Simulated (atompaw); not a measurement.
**Fr: generating and testing a PAW (atompaw) potential**

Aim: build the potential from the settings below, then test how well it stands in for the atom: scattering, ghost states and the plane-wave cutoff that it needs.

Program: atompaw 4.2.0.5. Reference atom: PBEsol, scalar-relativistic, spherical and spin-unpolarised. All values are calculated.

**1. The atom and the settings**

The settings as typed:

- element: francium (Fr, Z = 87)
- type: PAW
- frozen core: [Xe] 4f14 5d10
- valence charge: 9
- reference configuration: 6s2 6p6 7s1 7p0
- partial waves: 6s (bound); 7s (bound); 6p (bound); 7p (bound, empty); 6d channel at 0.5 Ry
- local potential: ultrasoft scheme with l = 3 at 0 Ry, radius 2.85 bohr
- core correction: smooth core density matched at 2.00 bohr
- augmentation charge: sinc compensation charge, radius 2.85 bohr; PAW radius 3.00 bohr; waves and projectors: bloechl

**2. The generation run**

Input file Fr.input:

```
Fr 87
GGA-PBESOL scalarrelativistic loggrid 2001 logderivrange -4 5 226
7 7 5 4 0 0
7 0 1
7 1 0
0 0 0
c
c
c
c
c
v
v
c
c
c
c
v
v
c
c
c
c
2
3.00 2.85 2.85 2.00
n
n
y
0.5
n
bloechl sinc
3 0 ultrasoft
PWSCFOUT
UPFDX 0.0125d0 UPFXMIN -7.d0 UPFZMESH 87.d0
END
```

On the command line:

```console
$ atompaw < Fr.input > Fr.log
```

Output in the file Fr (summary file):

```text
 Completed calculations for Fr (AE)

 Exchange-correlation type: GGA, Perdew-Burke-Ernzerhof modified (PBEsol)

 Radial integration grid is logarithmic 
 r0 =   7.9439872E-05 h =   6.9112689E-03   n =      2001 rmax =   8.0000000E+01

 Scalar relativistic calculation

 AEatom converged in  43 iterations
   nz     =  87.00
   delta  =       5.631309743722E-14

 All Electron Orbital energies:         
  n  l      occupancy      energy
  1  0      2.0000000E+00 -7.4517864E+03
  2  0      2.0000000E+00 -1.3632264E+03
  3  0      2.0000000E+00 -3.3625420E+02
  4  0      2.0000000E+00 -8.1325029E+01
  5  0      2.0000000E+00 -1.6301257E+01
  6  0      2.0000000E+00 -2.0971302E+00
  7  0      1.0000000E+00 -1.5949086E-01
  2  1      6.0000000E+00 -1.1519427E+03
  3  1      6.0000000E+00 -2.7674024E+02
  4  1      6.0000000E+00 -6.1854053E+01
  5  1      6.0000000E+00 -1.0547331E+01
  6  1      6.0000000E+00 -8.9994157E-01
  7  1      0.0000000E+00 -4.2678021E-02
  3  2      1.0000000E+01 -2.2075850E+02
  4  2      1.0000000E+01 -4.0805004E+01
  5  2      1.0000000E+01 -4.2346177E+00
  4  3      1.4000000E+01 -1.7950087E+01

 Total energy
   Total                    :   -48504.84343720087782

 ---
 Completed calculations for Fr (SC)

 Exchange-correlation type: GGA, Perdew-Burke-Ernzerhof modified (PBEsol)

 Radial integration grid is logarithmic 
 r0 =   7.9439872E-05 h =   6.9112689E-03   n =      2001 rmax =   8.0000000E+01

 Scalar relativistic calculation

 SCatom converged in   6 iterations
   nz     =  87.00
   delta  =       7.635404257269E-15

 Valence Electron Orbital energies:         
  n  l      occupancy      energy
   6  0      2.0000000E+00 -2.0971302E+00
   7  0      1.0000000E+00 -1.5949087E-01
   6  1      6.0000000E+00 -8.9994157E-01
   7  1      0.0000000E+00 -4.2678022E-02

 Total energy
   Total                    :   -48504.84343721034384
   Valence                  :     -873.10200515088854

 PAW parameters: 
       lmax =            2
         rc =    3.0016088881595420     
        irc =         1526
   rc_shape =    2.8598473431756375     
    rc_vloc =    2.8598473431756375     
    rc_core =    2.0102956387414848     
   Vloc: Non norm-conserving form with l= 3;e=   0.0000E+00
   Projector type: Bloechl + Gram-Schmidt ortho.
   Sinc^2 compensation charge shape zeroed at   2.8598E+00

 Number of basis functions     5
 No.   n  nodes  l      Energy         Cp coeff         Occ
  1    6    5    0   -0.2097130E+01 -0.5874145E+01  0.2000000E+01
  2    7    6    0   -0.1594909E+00 -0.7725353E+01  0.1000000E+01
  3    6    4    1   -0.8999416E+00 -0.5632630E+01  0.6000000E+01
  4    7    5    1   -0.4267802E-01 -0.6251211E+01  0.0000000E+00
  5  999    3    2    0.5000000E+00 -0.7309084E+01  0.0000000E+00

 Eigenvalues of overlap operator (in the basis of projectors):
    1        2.35581431E-01
    2        7.92821697E-01
    3        1.35930655E+00
    4        2.91759298E+00
    5        1.40340251E+01

 Orbital leakage outside PAW augmentation regions
   orb  is_core?  %out_of_sphere
   1 0    T           0.00
   2 0    T           0.00
   3 0    T          -0.00
   4 0    T           0.00
   5 0    T           0.00
   6 0    F           3.21
   7 0    F          93.32
   2 1    T           0.00
   3 1    T          -0.00
   4 1    T          -0.00
   5 1    T           0.00
   6 1    F          16.19
   7 1    F          97.86
   3 2    T           0.00
   4 2    T           0.00
   5 2    T           0.03
   4 3    T           0.00

 Summary of PAW energies
   Total valence energy     :   -873.10200803214411
   Smooth energy            :    -11.64741307743463
   One center               :   -861.45459495470948
   Smooth kinetic           :     13.22484262423504
   Vloc energy              :    -14.96581998285575
   Smooth exch-corr         :    -13.65309576967794
   One-center xc            :   -829.78556970709224
```

It took 49 s on 1 thread, shared host.

All-electron and pseudo partial waves u(r) = r·R(r), from the program's wave files:

```
r (bohr)    6p AE   6p PS
   0.115  -0.1787  0.0099
   0.231   0.1717  0.0392
   0.346   0.1999  0.0857
   0.462  -0.0930  0.1474
   0.577  -0.3267  0.2198
   0.692  -0.3885  0.2993
   0.808  -0.3053  0.3826
   0.923  -0.1412  0.4643
   1.038   0.0510  0.5416
   1.154   0.2392  0.6123
   1.269   0.4017  0.6725
   1.385   0.5342  0.7221
   1.500   0.6333  0.7591
   1.615   0.7027  0.7839
   1.731   0.7466  0.7970
   1.846   0.7685  0.7988
   1.962   0.7729  0.7905
   2.077   0.7636  0.7737
   2.192   0.7440  0.7496
   2.308   0.7165  0.7197
   2.423   0.6840  0.6857
   2.538   0.6480  0.6488
   2.654   0.6097  0.6100
   2.769   0.5708  0.5709
   2.885   0.5317  0.5317
   3.000   0.4936  0.4936
```

**3. Scattering by logarithmic derivatives**

Taken from the files of the generation run. The phase is arctan(r·u′/u) with u = r·R, unwrapped, with energies in Ry. A pole is an energy at which the radial function vanishes at the test radius. The pseudo phase is shifted by a multiple of π to meet the all-electron one at the reference energy. Levels narrower than the energy grid can be missing from the poles. The last column is the largest difference on the grid between −1 and +1 Ry.

| channel | radius (bohr) | reference (Ry) | poles AE | poles PS | window around the reference with phases within 0.05 rad (Ry) | largest difference near zero (rad) |
| --- | --- | --- | --- | --- | --- | --- |
| s | 3.00 | -0.16 | -1.89, 3.95 | -1.89, 2.24, 4.72 | below 0.8 | 0.039 |
| p | 3.00 | -0.04 | -0.31 | -0.31, 4.46 | below 2.0 | 0.000 |
| d | 3.00 | 0.50 | 1.87 | 1.70, 4.76 | below 2.0 | 0.016 |

Phases (rad) along the scan:

```
E (Ry)    s AE    s PS    p AE    p PS
 -4.00   1.367   1.366   1.381   1.380
 -3.52   1.339   1.338   1.362   1.362
 -3.04   1.287   1.286   1.337   1.337
 -2.56   1.114   1.113   1.298   1.297
 -2.08  -1.338  -1.338   1.226   1.225
 -1.60  -1.683  -1.684   1.033   1.033
 -1.12  -1.772  -1.773  -0.264  -0.264
 -0.64  -1.850  -1.850  -1.420  -1.420
 -0.16  -1.959  -1.959  -1.610  -1.610
  0.32  -2.178  -2.180  -1.704  -1.704
  0.80  -2.810  -2.850  -1.786  -1.787
  1.28  -3.904  -4.001  -1.897  -1.900
  1.76  -4.348  -4.448  -2.115  -2.132
  2.24  -4.514  -4.709  -2.776  -2.904
  2.72  -4.600  -7.337  -3.929  -4.070
  3.20  -4.654  -7.693  -4.354  -4.435
  3.68  -4.693  -7.771  -4.509  -4.577
  4.16  -4.726  -7.816  -4.588  -4.664
  4.64  -4.755  -7.849  -4.639  -4.744
```

**4. Plane-wave convergence, by spherical Bessel functions**

This step uses the generator's waves and projectors in a separate script. Basis: spherical Bessel functions vanishing at 20 bohr, q² up to the cutoff; potential fixed at the reference.

All-electron valence levels (Ry): 6s -2.0971, 7s -0.1595, 6p -0.8999, 7p -0.0427. The lowest levels of each channel (Ry) by cutoff; the last column sums, over occupied levels, occupation times the distance from the level at 400 Ry. A positive value at high cutoff is not a bound level.

```
cutoff (Ry)     s #1     s #2     p #1     p #2     d #1    f #1  Σ f·Δε (mRy)
          8  -2.0944  -0.1595  -0.8951  -0.0415  -0.0150  0.0802          34.4
         10  -2.0964  -0.1595  -0.8987  -0.0417  -0.0150  0.0802           9.0
         12  -2.0969  -0.1595  -0.8996  -0.0417  -0.0150  0.0802           2.4
         15  -2.0970  -0.1595  -0.8999  -0.0417  -0.0150  0.0802           0.5
         18  -2.0971  -0.1595  -0.8999  -0.0417  -0.0150  0.0802           0.1
         21  -2.0971  -0.1595  -0.8999  -0.0417  -0.0150  0.0802           0.1
        400  -2.0971  -0.1595  -0.8999  -0.0417  -0.0151  0.0802           0.0
```

The sum stays within 10 mRy from 10 Ry and within 1 mRy from 15 Ry. The sum leaves out empty levels, which can need more. Ghost test: no level below the all-electron spectrum of its channel (s, p, d, f tested).

**5. Results**

```
                                                quantity                              value
               cutoffs for 10 and 1 mRy, occupied levels                    10 Ry and 15 Ry
                                            bound ghosts                         none found
largest phase difference near zero energy, channels read                          0.039 rad
         lowest eigenvalue of the overlap (Bessel basis)                          0.347 (s)
        share of valence orbitals outside the PAW sphere  6s 3 %, 7s 93 %, 6p 16 %, 7p 98 %
                                                UPF file                            written
```

In words: The potential is soft on the atom at that tolerance: the looser tolerance needs 10 Ry. It is free of bound ghosts as far as tested. Of the channels read, s scatters worst near zero energy, by up to 0.04 rad.
